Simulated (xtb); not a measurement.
# GFN0-xTB run of CH5InO2 (SMILES C[O][InH][OH])

Aim: a geometry optimisation of CH5InO2. 

The calculation is run with xtb 6.7.1.

5 further runs of the same task are left out: 5 set aside as unsound or not needed.

**1. The system as given**

CH5InO2 has 9 atoms, charge 0, and is taken as a singlet. As SMILES, `C[O][InH][OH]`. All atoms were displaced at random from a relaxed shape. The run starts from this shape.

Bond lengths: C1–O2 1.392 Å, O2–In3 1.969 Å, In3–O4 1.872 Å, C1–H5 1.063 Å, C1–H6 1.196 Å, C1–H7 1.047 Å, In3–H8 1.723 Å, O4–H9 0.958 Å. Some angles: C1–O2–In3 128.5°, O2–In3–O4 109.8°, O2–C1–H5 113.4°, O2–C1–H6 110.3°, O2–C1–H7 109.1°, O2–In3–H8 121.7°, O4–In3–H8 128.5°, In3–O4–H9 99.2°, H5–C1–H6 104.6°, H5–C1–H7 116.5°.

**2. A structure relaxation at GFN0-xTB**

mol.xyz

```xyz
9

C     -0.16460     1.46122    -0.71167
O     -0.52113     0.26227    -0.10039
In     0.64403    -1.22435     0.45754
O     -0.39074    -2.59873     1.19486
H      0.88294     1.63924    -0.71227
H     -0.62694     2.38602    -0.11130
H     -0.65087     1.53222    -1.63646
H      2.35523    -1.15515     0.26661
H     -1.25293    -2.18303     1.14859
```

Launch:

```sh
$ xtb mol.xyz -o vtight --gfn 0 --parallel 1 > run.log
```

The log of the run:

```text
* xtb version 6.7.1
[...]
          :  # basis functions                  32          :
[...]
          :  # electrons                        24          :
[...]
 Zeroth order Hamiltonian       ...        0 min,  0.000 sec ( 10.646%)
[...]
   *** GEOMETRY OPTIMIZATION CONVERGED AFTER 25 ITERATIONS ***
[...]
         ::                     SUMMARY                     ::
         :::::::::::::::::::::::::::::::::::::::::::::::::::::
         :: total energy             -12.655386207348 Eh    ::
         :: gradient norm              0.000038881272 Eh/a0 ::
         :: HOMO-LUMO gap              3.314997146327 eV    ::
         ::.................................................::
         :: H0 energy                -12.641871005484 Eh    ::
         :: repulsion energy           0.088012235941 Eh    ::
         :: electrostat energy        -0.087495088449 Eh    ::
         :: -> Gsolv                   0.000000000000 Eh    ::
         ::    -> Gsasa                0.000000000000 Eh    ::
         ::    -> Gshift               0.000000000000 Eh    ::
         :: dispersion energy         -0.001630336978 Eh    ::
         :: short-range corr.         -0.012402012377 Eh    ::
         :: add. restraining           0.000000000000 Eh    ::
         :: total charge               0.000000000000 e     ::
         :::::::::::::::::::::::::::::::::::::::::::::::::::::
[...]
        12        2.0000           -0.4183259             -11.3832 (HOMO)
        13                         -0.2965020              -8.0682 (LUMO)
[...]
     #   Z          covCN         q      C6AA      α(0)
     1   6 C        3.858    -0.001    23.027     6.909
     2   8 O        1.600    -0.398    20.694     6.151
     3  49 In       2.670     0.472   272.611    31.094
     4   8 O        1.557    -0.592    24.869     6.741
     5   1 H        0.924     0.047     2.353     2.399
     6   1 H        0.924     0.081     1.970     2.195
     7   1 H        0.924     0.081     1.969     2.194
     8   1 H        0.907    -0.029     3.627     2.979
     9   1 H        0.830     0.339     0.611     1.226
[...]
     #   Z sym  total        # sym  WBO       # sym  WBO       # sym  WBO
 ---------------------------------------------------------------------------
     1   6 C    3.948 --     2 O    1.009     6 H    0.976     7 H    0.976
                             5 H    0.952
     2   8 O    1.859 --     1 C    1.009     3 In   0.658
     3  49 In   2.253 --     8 H    0.794     4 O    0.736     2 O    0.658
     4   8 O    1.864 --     9 H    0.979     3 In   0.736
     5   1 H    0.987 --     1 C    0.952
     6   1 H    1.002 --     1 C    0.976
     7   1 H    1.002 --     1 C    0.976
     8   1 H    0.922 --     3 In   0.794
     9   1 H    0.979 --     4 O    0.979
 ---------------------------------------------------------------------------
[...]
          | TOTAL ENERGY              -12.655386207348 Eh   |
          | GRADIENT NORM               0.000038881272 Eh/α |
          | HOMO-LUMO GAP               3.314997146327 eV   |
           -------------------------------------------------
[...]
```

Standard error:

```text
normal termination of xtb
```

Wall time 0.2 s (1 thread of Intel Xeon at 2.50GHz (Skylake/Cascade Lake), shared host).

Step by step:

| step | energy from the first frame kept (eV) |
| --- | --- |
| 0 | 0.0000 |
| 1 | -0.2196 |
| 2 | -0.2653 |
| 3 | -0.2761 |
| 4 | -0.2855 |
| 5 | -0.2899 |
| 6 | -0.2917 |
| 7 | -0.2931 |
| 8 | -0.2953 |
| 9 | -0.2968 |
| 10 | -0.2986 |
| 11 | -0.2995 |
| 12 | -0.2999 |
| 13 | -0.3003 |
| 14 | -0.3008 |
| 15 | -0.3010 |
| 16 | -0.3014 |
| 17 | -0.3016 |
| 18 | -0.3017 |
| 19 | -0.3018 |
| 20 | -0.3019 |
| 21 | -0.3019 |
| 22 | -0.3019 |
| 23 | -0.3019 |
| 24 | -0.3019 |

After the run. Bond lengths: C1–O2 1.411 Å, O2–In3 1.978 Å, In3–O4 1.960 Å, C1–H5 1.101 Å, C1–H6 1.096 Å, C1–H7 1.096 Å, In3–H8 1.693 Å, O4–H9 0.955 Å. Some angles: C1–O2–In3 114.1°, O2–In3–O4 111.6°, O2–C1–H5 112.2°, O2–C1–H6 110.4°, O2–C1–H7 110.4°, O2–In3–H8 119.8°, O4–In3–H8 128.6°, In3–O4–H9 115.6°, H5–C1–H6 107.6°, H5–C1–H7 107.6°.

**3. Summary of results**

Level: GFN0-xTB.

| quantity | value |
| --- | --- |
| total energy at the end | -12.65539 Eh |
| dipole moment | 1.46 D |
| HOMO energy | -11.38 eV |
| LUMO energy | -8.07 eV |
| HOMO–LUMO gap | 3.32 eV |
| dispersion energy | -4.28 kJ/mol |
| mean polarisability (D4 model) | 61.9 bohr³ |

What this shows: At the final geometry: Bond lengths: C1–O2 1.411 Å, O2–In3 1.978 Å, In3–O4 1.960 Å, C1–H5 1.101 Å, C1–H6 1.096 Å, C1–H7 1.096 Å, In3–H8 1.693 Å, O4–H9 0.955 Å. Some angles: C1–O2–In3 114.1°, O2–In3–O4 111.6°, O2–C1–H5 112.2°, O2–C1–H6 110.4°, O2–C1–H7 110.4°, O2–In3–H8 119.8°, O4–In3–H8 128.6°, In3–O4–H9 115.6°, H5–C1–H6 107.6°, H5–C1–H7 107.6°. The optimisation took 25 steps and changed the energy by -0.302 eV.
